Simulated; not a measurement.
# IrF4: a trial structure relaxed, part 2 of 2

Where does this trial cell of IrF4 go when cell and atoms are let free?

DFT PBE, scalar-relativistic, plane waves, PAW. Earlier steps stand in the parts before.

**4. Relaxation on the finer mesh**

The end of the coarse run is made exact in the group found at a tolerance of 0.06 Å and reduced to its primitive cell.

input.yaml

```yaml
crystal:
  lattice:
    - [3.9734468963, 0.0, 0.0]
    - [0.0, 3.9734468963, 0.0]
    - [0.0, 0.0, 3.9734468963]
  atoms:
    - { symbol: Ir, position: [0.5, 0.5, 0.5], spin: 2.73 }
    - { symbol: F, position: [0.0, 0.0, 0.0], spin: 0.22 }
    - { symbol: F, position: [0.5, 0.0, 0.0], spin: 0.22 }
    - { symbol: F, position: [0.0, 0.5, 0.0], spin: 0.22 }
    - { symbol: F, position: [0.0, 0.0, 0.5], spin: 0.22 }
basis:
  ecutwfc: 420
kpoints:
  mp_grid: { grid: [10, 10, 10] }
hamiltonian:
  xc: pbe
scf:
  occupations: { method: gaussian, width: 0.1 }
output:
  forces: true
  stress: true
  eigenvalues: true
  populations: true
magnetization:
  spin_polarized: true
relax:
  adjacent_minimum: "off"
  f_tol: 0.01
  max_steps: 80
  cell: { stress_tol: 0.05 }
```

Started as:

```
$ dft run input.yaml --threads 1 --pin off --max-ram 2048MiB --backend cpu --events-out ev --progress --plain --runs-dir out
```

What it wrote (excerpt; [...] marks lines left out):

```text
Warning: RAYON_NUM_THREADS=1 ignored (pool sized by the plan → 1); use --threads N
[...]
Pseudopotentials: kind: paw
Pseudopotential: Ir, paw, valence charge 17, recommended cutoff 420 eV (normal), Ir.paw
Pseudopotential: F, paw, valence charge 7, recommended cutoff 420 eV (normal), F.paw
Functional definition: PBE
[...]
Crystal: 5 atoms, lattice volume = 62.734 Å³
Basis set: ecut = 420 eV, 1237 PW (Γ), exchange–correlation on 54×54×54 points (8 copies of the dense FFT grid, shifted against one another)
Bands: 30, of which v1, the nominal top of the filled ones, is band 23 counted from 1 (22 counted from 0)
Symmetry: 48 space group operations
Space group: Pm-3m (ITA 221), of the structure as read, at distance tolerance 4.0e-5 Å
Magnetic group: BNS 221.92 (UNI 1594), of the structure as read, at distance tolerance 4.0e-5 Å
k-points: 56 of 1000
[...]
Starting moments: Σ|m| = 3.61 μB on 5 of 5 sites
[...]
  F+E_penalty+E_count = -15154.01471127 eV   max|allowed force component| = 8.507e-30 eV/Å   (the final SCF, on the basis selected at the relaxed cell)
  cell:  # Å, volume = 63.1107 Å³
    - [3.981387352312481, -2.2469182684517753e-34, -3.209883240645393e-35]
    - [-2.2469182684517753e-34, 3.981387352312481, 0.0]
    - [-3.209883240645393e-35, 0.0, 3.981387352312481]
  atoms:
    - { symbol: Ir, position: [0.5, 0.5, 0.5] }
    - { symbol: F, position: [5.806302791241869e-37, 6.311198682796277e-38, -8.204558292011338e-38] }
    - { symbol: F, position: [0.5, -3.1555993411460787e-38, -5.048958947926862e-38] }
    - { symbol: F, position: [4.4178391024736236e-38, 0.5, -1.8933596062302596e-38] }
    - { symbol: F, position: [-1.8933595834906452e-38, 3.155599338528138e-38, 0.5] }
--- Löwdin populations: 5 sites ---
  site symbol       q [e]    m [muB]
     0     Ir     15.7303     2.7326
     1      F      7.0324     0.5379
     2      F      7.3796     0.2835
     3      F      7.3796     0.2835
     4      F      7.3796     0.2835
  spilling = 0.002190 (of n_electrons = 45.000000)
```

Wall time 2.4 min (1 thread of Arm Neoverse N1, shared host); peak memory 0.46 GiB.

Step by step:

```csv
step,energy from step 1 (eV/cell),largest force component (eV/Å),pressure (GPa),volume (Å³)
1,0.0000,0.0000,0.46,62.73
2,0.0013,0.0000,0.00,63.07
3,-0.0006,0.0000,0.05,63.07
4,-0.0004,0.0000,0.00,63.11
5,-0.0005,0.0000,0.01,63.11
```

Step 1 is the start. Steps 3, 5 each repeat the geometry before them on a plane-wave basis chosen anew, so the energy can jump there without any move. The walk judges its steps with a correction for the finite basis (Pulay term) that this column leaves out, so accepted steps can climb here and lower ones be refused.

|  | before | after | change |
| --- | --- | --- | --- |
| a (Å) | 3.973 | 3.981 | +0.2 % |
| b (Å) | 3.973 | 3.981 | +0.2 % |
| c (Å) | 3.973 | 3.981 | +0.2 % |
| volume (Å³/atom) | 12.55 | 12.62 | +0.6 % |
| shortest distance (Å) | 1.987 | 1.991 | +0.2 % |
| space group (0.01 Å) | Pm-3m | Pm-3m | same |

Forces and stress were held to the start's 48 operations: a distortion of lower symmetry was not tested.

Site by site:

```
atom  moment in the atom's sphere (μB)  Löwdin electrons
 Ir1                              2.48             15.73
  F2                              0.54              7.03
  F3                              0.28              7.38
  F4                              0.28              7.38
  F5                              0.28              7.38
```

**5. Variant: mp_grid.shift [0.5, 0.5, 0.5]**

input.yaml

```yaml
crystal:
  lattice:
    - [3.9813873523, 0.0, 0.0]
    - [0.0, 3.9813873523, 0.0]
    - [0.0, 0.0, 3.9813873523]
  atoms:
    - { symbol: Ir, position: [0.5, 0.5, 0.5], spin: 2.73 }
    - { symbol: F, position: [0.0, 0.0, 0.0], spin: 0.22 }
    - { symbol: F, position: [0.5, 0.0, 0.0], spin: 0.22 }
    - { symbol: F, position: [0.0, 0.5, 0.0], spin: 0.22 }
    - { symbol: F, position: [0.0, 0.0, 0.5], spin: 0.22 }
basis:
  ecutwfc: 420
kpoints:
  mp_grid: { grid: [10, 10, 10], shift: [0.5, 0.5, 0.5] }
hamiltonian:
  xc: pbe
scf:
  occupations: { method: gaussian, width: 0.1 }
output:
  forces: true
  eigenvalues: true
  stress: true
magnetization:
  spin_polarized: true
```

Started as:

```
$ dft run input.yaml --threads 1 --pin off --max-ram 2048MiB --backend cpu --events-out ev --progress --plain --runs-dir out
```

What it wrote:

```text
Warning: RAYON_NUM_THREADS=1 ignored (pool sized by the plan → 1); use --threads N
[... 9 set-up lines as earlier in the session ...]
Crystal: 5 atoms, lattice volume = 63.111 Å³
Basis set: ecut = 420 eV, 1237 PW (Γ), exchange–correlation on 54×54×54 points (8 copies of the dense FFT grid, shifted against one another)
Bands: 30, of which v1, the nominal top of the filled ones, is band 23 counted from 1 (22 counted from 0)
[... 2 set-up lines as earlier in the session ...]
Magnetic group: BNS 221.92 (UNI 1594), of the structure as read, at distance tolerance 4.0e-5 Å
k-points: 35 of 1000
[... 5 set-up lines as earlier in the session ...]
Starting moments: Σ|m| = 3.61 μB on 5 of 5 sites
[... 2 set-up lines as earlier in the session ...]
SCF iter   1: F=—  HF=-15155.847930 eV  |F-HF|=—  |Δ(HF+E_count)|=         —  Δρ=1.10e-1 (↑8.84e-2 ↓1.10e-1)  dr2=3.20e1  dr2_m=3.83e-1  M=2.099 μB ∫|m|=2.101 μB  β_m=0.30  ethr=3.10e-3  ⟨swp⟩=5.6  Hψ=7867  notcnv=0
Mixer restart at iter 1: flushing history
preconditioner: auto → Kerker (q_TF=auto, 2.579 Å⁻¹)  [metal: Δε(μ)=0.002 eV  Ē_g=12.167 eV  σ=0.100 eV  W_gap=0.01  n_scr=18 (ndim 8)  ℏωp=28.4 eV  f_vac=0.000  D(μ)=8.42/eV (n_scr^D=122)]
spin=Collinear: Kerker preconditioning applied to the charge; magnetization (m = ρ↑ − ρ↓) channel mixes plain (no charge-response kernel on spin).
SCF iter   2: F=—  HF=-15154.321829 eV  |F-HF|=—  |Δ(HF+E_count)|=    1.53e0  Δρ=5.83e-2 (↑3.72e-2 ↓5.83e-2)  dr2=1.03e1  dr2_m=9.19e-2  M=2.700 μB ∫|m|=2.702 μB  β_m=0.45  ethr=3.10e-3  ⟨swp⟩=3.0  Hψ=4746  notcnv=0  defer=76
SCF iter   3: F=—  HF=-15152.898024 eV  |F-HF|=—  |Δ(HF+E_count)|=    1.42e0  Δρ=2.49e-2 (↑1.77e-2 ↓2.49e-2)  dr2=4.55e-1  dr2_m=8.05e-2  M=3.071 μB ∫|m|=3.085 μB  β_m=0.63  ethr=3.10e-3  ⟨swp⟩=3.0  Hψ=4739  notcnv=0  defer=77
SCF iter   4: F=—  HF=-15153.636431 eV  |F-HF|=—  |Δ(HF+E_count)|=   7.38e-1  Δρ=2.04e-2 (↑2.04e-2 ↓2.04e-2)  dr2=3.17e-1  dr2_m=1.51e-1  M=3.608 μB ∫|m|=3.616 μB  β_m=0.63  ethr=1.01e-3  ⟨swp⟩=2.1  Hψ=4421  notcnv=0  defer=70
SCF iter   5: F=—  HF=-15153.927570 eV  |F-HF|=—  |Δ(HF+E_count)|=   2.91e-1  Δρ=1.50e-2 (↑1.23e-2 ↓1.50e-2)  dr2=1.62e-1  dr2_m=7.27e-2  M=3.687 μB ∫|m|=3.696 μB  β_m=0.82  ethr=7.04e-4  ⟨swp⟩=2.2  Hψ=3420  notcnv=0  defer=70
SCF iter   6: F=—  HF=-15153.977206 eV  |F-HF|=—  |Δ(HF+E_count)|=   4.96e-2  Δρ=6.29e-3 (↑6.29e-3 ↓4.48e-3)  dr2=2.39e-2  dr2_m=1.04e-2  M=3.578 μB ∫|m|=3.594 μB  β_m=0.91  ethr=3.59e-4  ⟨swp⟩=2.6  Hψ=4400  notcnv=0  defer=78
SCF iter   7: F=—  HF=-15153.993244 eV  |F-HF|=—  |Δ(HF+E_count)|=   1.60e-2  Δρ=4.83e-3 (↑4.83e-3 ↓2.94e-3)  dr2=6.83e-3  dr2_m=7.80e-3  M=3.522 μB ∫|m|=3.538 μB  β_m=0.95  ethr=5.31e-5  ⟨swp⟩=2.3  Hψ=3234  notcnv=0  defer=78
SCF iter   8: F=—  HF=-15153.994105 eV  |F-HF|=—  |Δ(HF+E_count)|=   8.61e-4  Δρ=3.01e-3 (↑3.01e-3 ↓2.32e-3)  dr2=1.64e-3  dr2_m=3.89e-3  M=3.506 μB ∫|m|=3.522 μB  β_m=0.88  ethr=1.52e-5  ⟨swp⟩=2.1  Hψ=2911  notcnv=0  defer=96
SCF iter   9: F=—  HF=-15153.993772 eV  |F-HF|=—  |Δ(HF+E_count)|=   3.32e-4  Δρ=1.89e-3 (↑1.89e-3 ↓1.52e-3)  dr2=2.60e-4  dr2_m=1.66e-3  M=3.503 μB ∫|m|=3.517 μB  β_m=0.94  ethr=3.64e-6  ⟨swp⟩=2.0  Hψ=3179  notcnv=0  defer=96
SCF iter  10: F=—  HF=-15153.993544 eV  |F-HF|=—  |Δ(HF+E_count)|=   2.28e-4  Δρ=3.97e-4 (↑1.68e-4 ↓3.97e-4)  dr2=5.20e-5  dr2_m=3.97e-5  M=3.500 μB ∫|m|=3.513 μB  β_m=0.97  ethr=5.79e-7  ⟨swp⟩=2.0  Hψ=3411  notcnv=0  defer=96
SCF iter  11: F=—  HF=-15153.993549 eV  |F-HF|=—  |Δ(HF+E_count)|=   5.45e-6  Δρ=1.29e-4 (↑7.40e-5 ↓1.29e-4)  dr2=2.08e-5  dr2_m=2.17e-6  M=3.492 μB ∫|m|=3.504 μB  β_m=0.91  ethr=1.15e-7  ⟨swp⟩=2.0  Hψ=3623  notcnv=0  defer=96
SCF iter  12: F=—  HF=-15153.993553 eV  |F-HF|=—  |Δ(HF+E_count)|=   3.73e-6  Δρ=1.57e-5 (↑8.41e-6 ↓1.57e-5)  dr2=2.96e-7  dr2_m=3.87e-8  M=3.494 μB ∫|m|=3.506 μB  β_m=0.96  ethr=4.62e-8  ⟨swp⟩=2.6  Hψ=3481  notcnv=0  defer=96
SCF iter  13: F=—  HF=-15153.993553 eV  |F-HF|=—  |Δ(HF+E_count)|=   1.01e-7  Δρ=3.63e-6 (↑2.00e-6 ↓3.63e-6)  dr2=2.31e-8  dr2_m=1.22e-9  M=3.494 μB ∫|m|=3.507 μB  β_m=0.98  ethr=6.57e-10  ⟨swp⟩=2.5  Hψ=3347  notcnv=0  defer=96
SCF iter  14: F=-15153.993553 eV  HF=-15153.993553 eV  |F-HF|=1.82e-8  |Δ(HF+E_count)|=   6.43e-9  Δρ=2.66e-6 (↑2.61e-6 ↓2.66e-6)  dr2=1.98e-8  dr2_m=7.35e-10  M=3.494 μB ∫|m|=3.507 μB  ethr=5.14e-11  ⟨swp⟩=7.5  Hψ=7633  notcnv=0
SCF 1 converged in 14 iterations: F = -15153.993553 eV  dr2 = 1.98e-8
SCF converged after 14 iterations
Magnetization: 3.4944 μB (24.2472 up, 20.7528 down)
Absolute magnetization: 3.5069 μB (∫|ρ↑−ρ↓|, with the PAW one-centre terms)
Spin contamination: 0.0060 ħ² per cell (⟨S²⟩ above its minimum at these occupations)
Per-site moments (μB) at R_I (Å): [(2.477402890572263, 1.1612972230784446), (0.23142964777714287, 0.821161141411875), (0.16842501060687437, 0.821161141411875), (0.16842501060687476, 0.821161141411875), (0.1684250106068745, 0.821161141411875)]
Free energy (F): -15153.993553 eV
Harris-Foulkes:  -15153.993553 eV  (|F-HF|=1.82e-8)
Internal energy: -15153.974326 eV  (E = F + TS)
E sigma→0 (E₀):  -15153.983940 eV
Entropy (-TS):   -0.019227 eV (-3.845 meV/atom)
Fermi energy:    5.994985 eV
--- Per-component energies (eV) ---
  E_band       = -460.479497
  E_kinetic    = 1432.556261
  E_local      = -3746.907347  (includes V_loc(G=0)·N_el)
  E_nonlocal   = 370.509375
  E_hartree    = 1334.914545
  E_xc         = -576.495417
  E_vxc        = -694.565720  (∫ρ·V_xc dr)
  E_paw        = -10022.088601  (= ΣΔE_a)
  E_vpaw       = -491.909584  (= ΣTr[D̂ρ^β])
  E_aug_tail   = 0.008230  (compensation charges beyond the density's cutoff)
  E_ewald      = -3946.471371
  E_smearing   = -0.019227  (= −TS)
  E_closure    = 0.000000  (closes the sum)
  Σ components = -15153.993553   (vs F -15153.993553, Δ=0.00e0)
--- Forces (eV/Å), atoms counted from 1 ---
  atom   1  Ir     0.00000000     0.00000000    -0.00000000
  atom   2  F     -0.00000000     0.00000000     0.00000000
  atom   3  F     -0.00000000    -0.00000000     0.00000000
  atom   4  F      0.00000000     0.00000000     0.00000000
  atom   5  F      0.00000000     0.00000000    -0.00000000
  max |Σ_I F_I| component: 1.27e-28 eV/Å
--- Stress (GPa, compression-positive) ---
       -0.529822       0.000000       0.000000
        0.000000      -0.529822       0.000000
       -0.000000       0.000000      -0.529822
  P = ⅓ Tr σ = -0.5298 GPa (-5.298 kbar)
--- Band table (eV; the first three rows and the last of 70) ---
  k-point 0 ↑: bands = ["-86.4744", "-43.5105", "-43.5105", "-43.5105", "-17.7405", "-15.5047", "-15.5047", "-14.2929", "-0.2267", "-0.2068", "-0.2068", "2.9525", "3.0027", "3.0027", "3.1139", "3.1139", "3.1903", "3.7947", "3.8188", "3.8188", "4.0591", "4.0591", "5.4513", "6.2658", "6.2698", "6.2698", "16.9191", "16.9386", "16.9386", "20.4102"]
  k-point 1 ↑: bands = ["-86.4744", "-43.5110", "-43.5105", "-43.5104", "-17.6883", "-15.5403", "-15.5026", "-14.3469", "-0.2042", "-0.1889", "0.0310", "2.7122", "2.7137", "2.8338", "2.9542", "3.0784", "3.1293", "3.8192", "3.9758", "4.0388", "4.1861", "4.3756", "5.8282", "6.0274", "6.2709", "6.2714", "15.7309", "16.8165", "16.8435", "20.5373"]
  k-point 2 ↑: bands = ["-86.4744", "-43.5118", "-43.5104", "-43.5104", "-17.5966", "-15.6104", "-15.4994", "-14.4278", "-0.1724", "-0.1600", "0.4476", "2.4502", "2.5104", "2.6215", "2.7160", "2.9946", "3.0390", "3.8310", "4.1679", "4.3604", "4.4137", "4.6869", "5.3628", "6.2640", "6.2741", "6.6197", "14.2617", "16.6447", "16.6909", "20.7885"]
  k-point 34 ↓: bands = ["-85.1443", "-41.8152", "-41.8152", "-41.8152", "-16.0615", "-15.4353", "-15.4353", "-15.3212", "1.8523", "1.9110", "1.9110", "2.8549", "3.0280", "3.0280", "3.7596", "3.9479", "3.9479", "3.9805", "4.2222", "4.2222", "5.7785", "5.7785", "6.1374", "6.1496", "6.1496", "8.7795", "15.1109", "15.2100", "15.2100", "22.1787"]
```

Wall time 25 s (1 thread of Arm Neoverse N1, shared host); peak memory 0.4 GiB.

```
    run     ending  energy change  pressure (GPa)  gap (eV)  abs. moment (μB)  force (eV/Å)  cycles     time
 step 4  converged              0             0.0      0.00              4.15          0.00       -  2.4 min
variant  converged  +4.2 meV/atom            -0.5      0.00              3.51          0.00      14     25 s
```

Changing the k-point mesh moves the energy by +4.2 meV/atom, and the pressure goes from 0.0 to -0.5 GPa and the absolute moment goes from 4.15 to 3.51 μB. Sampling errors of the energy have no fixed sign. The moments differ too, so a change of magnetic state is mixed in.

**6. Summary of results**

What follows sums up all 2 parts. Changes of volume or cell count from the first structure of part 1.

| quantity | value |
| --- | --- |
| symmetry at the end (tolerance 0.05 Å) | space group Pm-3m (No. 221) |
| conventional cell | a = 3.981 Å, b = 3.981 Å, c = 3.981 Å, α = 90.00°, β = 90.00°, γ = 90.00° |
| volume | 12.62 Å³/atom |
| energy over the elements (uncorrected; H, N, O, F and Cl as molecules) | +0.74 eV/atom |
| gap on the mesh | none (metal) |
| total moment | 4.13 μB/cell |

In words: The space group Pm-3m (No. 221) is kept, and the volume per atom shrinks by 6.4 % from the first guess. With a positive formation energy it can't be a ground state. No finished test with a distortion of lower symmetry is shown, so the end may be a saddle point. Spin-orbit coupling is left out for Ir. Other magnetic orders were not searched.
